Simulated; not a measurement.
# C₂H₅NOSi: geometry optimisation

The runs use an electronic-structure code; RHF/def2-SVP.

### 1 The system as given

SMILES `NC1=C[SiH2]O1`, 10 atoms, charge 0, spin multiplicity 1.

Atoms are counted from 1 here; the program's logs count them from 0.

Bond lengths: N1–C2 1.362 Å, N1–H6 1.018 Å, N1–H7 1.019 Å, C2–C3 1.384 Å, C2–O5 1.382 Å, C3–Si4 1.825 Å, C3–H8 1.093 Å, Si4–O5 1.779 Å, Si4–H9 1.505 Å, Si4–H10 1.505 Å. Angles: C2–N1–H6 118.2°, C2–N1–H7 116.8°, H6–N1–H7 116.9°, N1–C2–C3 133.8°, N1–C2–O5 115.4°, C3–C2–O5 110.7°, C2–C3–Si4 84.5°, C2–C3–H8 129.4°, Si4–C3–H8 146.1°, C3–Si4–O5 78.3°, C3–Si4–H9 122.1°, C3–Si4–H10 122.2°, O5–Si4–H9 110.6°, O5–Si4–H10 110.5°, H9–Si4–H10 108.1°, C2–O5–Si4 86.4°.

As a file:

```xyz
10
charge 0, multiplicity 1
N    -1.1816    0.2708   -1.4589
C    -0.3287    0.0641   -0.4167
C    -0.3899   -0.7029    0.7340
Si    1.3062   -0.0929    1.0220
O     0.8900    0.7079   -0.5112
H    -2.1582    0.0104   -1.3401
H    -0.9877    1.0714   -2.0596
H    -1.2015   -1.3351    1.1033
H     1.6190    0.9255    2.0847
H     2.5156   -0.9705    0.8456
```

### 2 Relaxation

The input, input.yaml:

```yaml
crystal:
  periodic: [false, false, false]
  atoms:
    - { symbol: "N", position_ang: [-1.181593, 0.270841, -1.458893] }
    - { symbol: C, position_ang: [-0.328715, 0.064118, -0.416727] }
    - { symbol: C, position_ang: [-0.389931, -0.702876, 0.733994] }
    - { symbol: Si, position_ang: [1.306204, -0.092928, 1.021954] }
    - { symbol: O, position_ang: [0.889964, 0.707935, -0.511215] }
    - { symbol: H, position_ang: [-2.15818, 0.01038, -1.340113] }
    - { symbol: H, position_ang: [-0.987703, 1.071388, -2.059559] }
    - { symbol: H, position_ang: [-1.20153, -1.33514, 1.103272] }
    - { symbol: H, position_ang: [1.61901, 0.925549, 2.084692] }
    - { symbol: H, position_ang: [2.515573, -0.970467, 0.845595] }
basis:
  gaussian: { orbitals: def2-SVP }
hamiltonian:
  xc: hf
output:
  forces: true
relax:
  f_tol: 0.003
  max_steps: 120
```

Command:

```
$ dft run input.yaml --threads 1 --pin off --max-ram 2560MiB --backend cpu --events-out ev --progress --plain --runs-dir out
```

What time and memory should one allow on 1 thread of Arm Neoverse N1, shared host?

About 47 s, with a peak of 0.19 GiB.
